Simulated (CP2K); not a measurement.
**PM3 run of CH7BClNSi (SMILES CB(N)[SiH2]Cl)**

What is the vertical electron affinity of CH7BClNSi at PM3? 

Program for the calculation: CP2K 2026.2.

1 further run of the same task is left out (set aside as unsound or not needed).

### Step 1. Starting point

The species is CH7BClNSi (12 atoms), meant as a singlet with charge 0. As SMILES, `CB(N)[SiH2]Cl`. The shape comes from a force field and isn't a relaxed structure. This is one conformer, not always the lowest.

Bond lengths: C1–B2 1.527 Å, B2–N3 1.524 Å, B2–Si4 2.010 Å, Si4–Cl5 2.074 Å, C1–H6 1.104 Å, C1–H7 1.158 Å, C1–H8 1.098 Å, N3–H9 1.036 Å, N3–H10 1.079 Å, Si4–H11 1.509 Å, Si4–H12 1.421 Å. Some angles: C1–B2–N3 118.9°, C1–B2–Si4 120.8°, N3–B2–Si4 120.3°, B2–Si4–Cl5 107.5°, B2–C1–H6 114.2°, B2–C1–H7 109.6°, B2–C1–H8 111.7°, B2–N3–H9 104.4°, B2–N3–H10 104.7°, B2–Si4–H11 105.4°.

### Step 2. Energy and gradient at PM3

The input, gas.inp:

```
&GLOBAL
 PROJECT_NAME gas
 RUN_TYPE ENERGY_FORCE
 PRINT_LEVEL MEDIUM
&END
&FORCE_EVAL
 METHOD QS
 &DFT
  &QS
   METHOD PM3
   EPS_DEFAULT 1.0E-10
   &SE
    &COULOMB
     CUTOFF [angstrom] 50
     RC_RANGE [angstrom] 0
    &END
    &EXCHANGE
     CUTOFF [angstrom] 50
     RC_RANGE [angstrom] 0
    &END
   &END
  &END
  &POISSON
   PERIODIC NONE
   POISSON_SOLVER ANALYTIC
  &END
  &SCF
   SCF_GUESS ATOMIC
   EPS_SCF 1.0E-07
   MAX_SCF 100
   ADDED_MOS 8
   &DIAGONALIZATION
    ALGORITHM STANDARD
   &END
   &MIXING
    METHOD DIRECT_P_MIXING
    ALPHA 0.4
   &END
  &END
  &PRINT
   &MOMENTS
    PERIODIC F
    REFERENCE COM
    MAX_MOMENT 1
   &END
   &MO ON
    ENERGIES T
    OCCUPATION_NUMBERS T
    NDIGITS 6
    &EACH
     QS_SCF 0
    &END
    ADD_LAST NUMERIC
   &END
   &HIRSHFELD OFF
   &END
  &END
 &END
 &SUBSYS
  &CELL
   ABC 20.9 20.7 20.1
   PERIODIC NONE
  &END
  &COORD
   C      8.746850    10.486750     9.967800
   B     10.140450     9.931950     9.683900
   N     10.290150     8.792550     8.683200
   Si    11.756750    10.682450    10.614100
   Cl    11.876850    12.694750    10.126800
   H      8.445550    10.432250    11.028900
   H      8.712350    11.610450     9.691900
   H      7.984150    10.010750     9.336900
   H     11.003050     9.130650     8.011300
   H     10.777850     8.005250     9.237000
   H     11.481250    10.520950    12.088700
   H     12.915850     9.961450    10.219400
  &END
 &END
 &PRINT
  &FORCES ON
  &END
 &END
&END
```

Started as:

```
OMP_NUM_THREADS=1 cp2k.psmp -i gas.inp -o gas.out
```

The program printed:

```text
CP2K| version string:                                       CP2K version 2026.2
[...]
 GLOBAL| Method name                                                        CP2K
[...]
 GLOBAL| Run type                                                   ENERGY_FORCE
[...]
                             - Atoms:                                         12
[...]
                             - Spherical basis functions:                     27
[...]
 Number of electrons:                                                         30
[...]
     1 P_Mix/Diag. 0.40E+00    0.0     0.86863751       -24.4110154007 -2.44E+01
[...]
    30 DIIS/Diag.  0.75E-07    0.0     0.00000009       -30.7744274074 -7.11E-14
  *** SCF run converged in    30 steps ***
  Core-core repulsion energy [eV]:                           1837.54240718749338
  Core Hamiltonian energy [eV]:                             -1246.54849759181116
  Two-electron integral energy [eV]:                        -2856.81733349037449
  Electronic energy [eV]:                                   -2674.95716433699863
  Total energy [eV]:                                         -837.41475714950514
  Atomic reference energy [eV]:                               835.41793238512446
  Heat of formation [kcal/mol]:                               -46.04787663928646
[...]
 SE_DIPOLE| Moment [Debye]         -0.69941177       1.59835569      -0.99331681
 SE_DIPOLE| Derivative [a.u.]       0.00000000       0.00000000       0.00000000
 ENERGY| Total FORCE_EVAL ( QS ) energy [hartree]            -30.774427407437315
 FORCES| Atomic forces [hartree/bohr]
 FORCES|   Atom     x               y               z               |f|
 FORCES|      1 -1.50874874E-02  3.74622894E-02 -4.72430761E-03   4.06617078E-02
 FORCES|      2  1.87164688E-02 -1.04568654E-02 -5.52101627E-03   2.21389670E-02
 FORCES|      3  4.39875173E-02 -1.64180864E-02  1.78897717E-02   5.02443944E-02
 FORCES|      4 -3.20333478E-02 -4.10092568E-03  2.10405995E-03   3.23632513E-02
 FORCES|      5  2.28144152E-03  2.27929080E-03  3.11474885E-04   3.23993187E-03
 FORCES|      6  4.61895089E-03 -2.74437742E-03 -8.70224094E-03   1.02271850E-02
 FORCES|      7  4.02162373E-03 -3.22168571E-02  8.05973061E-03   3.34523332E-02
 FORCES|      8  2.18905498E-03 -2.23311012E-04  4.94246580E-03   5.41015690E-03
 FORCES|      9 -2.10381539E-02 -9.01790206E-03  1.89299999E-02   2.97030533E-02
 FORCES|     10 -2.45624617E-02  3.82992059E-02 -2.55402831E-02   5.21770999E-02
 FORCES|     11  4.13925983E-03  1.73694190E-03 -4.89761330E-03   6.64357247E-03
 FORCES|     12  1.27671337E-02 -4.59940297E-03 -2.85204164E-03   1.38668076E-02
 FORCES| Sum     5.27355937E-16 -7.84095011E-16 -2.22044605E-16
[...]
```

Wall time 0.95 s (1 thread of Intel Xeon 6975P-C (Granite Rapids), shared host); peak memory 0.18 GiB.

### Step 3. The doublet anion at the same level

The input, calc.inp:

```
&force_eval
    method QUICKSTEP
    &dft
        charge -1
        multiplicity 2
        lsd T
        ! Quickstep
        &qs
            method PM3
            eps_default 1.0E-10
            &se
                &coulomb
                    cutoff [angstrom] 50
                    rc_range [angstrom] 0
                &end coulomb
                &exchange
                    cutoff [angstrom] 50
                    rc_range [angstrom] 0
                &end exchange
            &end se
        &end qs
        ! isolated system
        &poisson
            periodic NONE
            poisson_solver ANALYTIC
        &end poisson
        &scf
            scf_guess ATOMIC
            eps_scf 1.0E-07
            max_scf 40
            &ot ON
                minimizer CG
                preconditioner FULL_ALL
            &end ot
            &outer_scf
                eps_scf 1.0E-07
                max_scf 8
            &end outer_scf
        &end scf
        &print
            &moments
                periodic F
                reference COM
                max_moment 1
            &end moments
            &mo_cubes
                nlumo 5
                nhomo -1
                write_cube F
            &end mo_cubes
            &hirshfeld OFF
            &end hirshfeld
        &end print
    &end dft
    ! atoms, cell and kinds
    &subsys
        &cell
            abc [angstrom] 20.9 20.7 20.1
            periodic NONE
        &end cell
        &coord
            C      8.746850    10.486750     9.967800
            B     10.140450     9.931950     9.683900
            N     10.290150     8.792550     8.683200
            Si    11.756750    10.682450    10.614100
            Cl    11.876850    12.694750    10.126800
            H      8.445550    10.432250    11.028900
            H      8.712350    11.610450     9.691900
            H      7.984150    10.010750     9.336900
            H     11.003050     9.130650     8.011300
            H     10.777850     8.005250     9.237000
            H     11.481250    10.520950    12.088700
            H     12.915850     9.961450    10.219400
        &end coord
    &end subsys
    ! extra output
    &print
        &forces ON
        &end forces
    &end print
&end force_eval

&global
    project_name calc
    run_type ENERGY_FORCE
    print_level MEDIUM
&end global
```

Started as:

```
OMP_NUM_THREADS=1 cp2k.psmp -i calc.inp -o calc.out
```

The program printed, cut to the lines that bear on the results:

```text
CP2K| version string:                                       CP2K version 2026.2
[...]
 GLOBAL| Method name                                                        CP2K
[...]
 GLOBAL| Run type                                                   ENERGY_FORCE
[...]
                             - Atoms:                                         12
[...]
                             - Spherical basis functions:                     27
[...]
 Number of electrons:                                                         16
[...]
     1 OT CG       0.15E+00    0.0     0.14535802       -25.7779841043 -2.58E+01
[...]
    20 OT CG       0.11E+01    0.0     0.00000009       -30.8076240400 -1.48E-11
  *** SCF run converged in    20 steps ***
  Core-core repulsion energy [eV]:                           1837.54240718749338
  Core Hamiltonian energy [eV]:                             -1267.46637994937100
  Two-electron integral energy [eV]:                        -2816.78822139560270
  Electronic energy [eV]:                                   -2675.86049064717236
  Total energy [eV]:                                         -838.31808345967909
  Atomic reference energy [eV]:                               835.41793238512446
  Heat of formation [kcal/mol]:                               -66.87907787331773
[...]
 SE_DIPOLE| Moment [Debye]         -2.15108851      -1.01783915      -1.16876985
 SE_DIPOLE| Derivative [a.u.]       0.00000000       0.00000000       0.00000000
 *** WARNING in qs_scf_post_se.F:140 :: Printing of MO cube files not ***
 *** implemented for Semi-Empirical method.                           ***
 ENERGY| Total FORCE_EVAL ( QS ) energy [hartree]            -30.807624039960388
[...]
```

It took 2.1 s on 1 thread of Intel Xeon 6975P-C (Granite Rapids), shared host; peak memory 0.19 GiB.

### Step 4. What came out

Level: PM3.

| quantity | value |
| --- | --- |
| singlet CH7BClNSi: total energy | -30.77443 Eh |
| singlet CH7BClNSi: dipole moment | 2.01 D |
| singlet CH7BClNSi: HOMO energy | -9.37 eV |
| singlet CH7BClNSi: LUMO energy | -0.69 eV |
| singlet CH7BClNSi: HOMO–LUMO gap | 8.69 eV |
| singlet CH7BClNSi: heat of formation at this unrelaxed shape | -46.0 kcal/mol |
| singlet CH7BClNSi: largest force on an atom | 2.683 eV/Å |
| doublet anion: total energy | -30.80762 Eh |
| doublet anion: heat of formation at this unrelaxed shape | -66.9 kcal/mol |
| doublet anion: largest force on an atom | 2.620 eV/Å |
| vertical electron affinity (to the doublet anion) | 0.903 eV |

**Reading.** At fixed nuclei the extra electron is bound by 0.90 eV (87.2 kJ/mol). The largest force (singlet CH7BClNSi) is 2.68 eV/Å: the shape isn't a stationary point for this species at this level. A minimal valence basis can't be trusted even for the sign of an electron affinity.
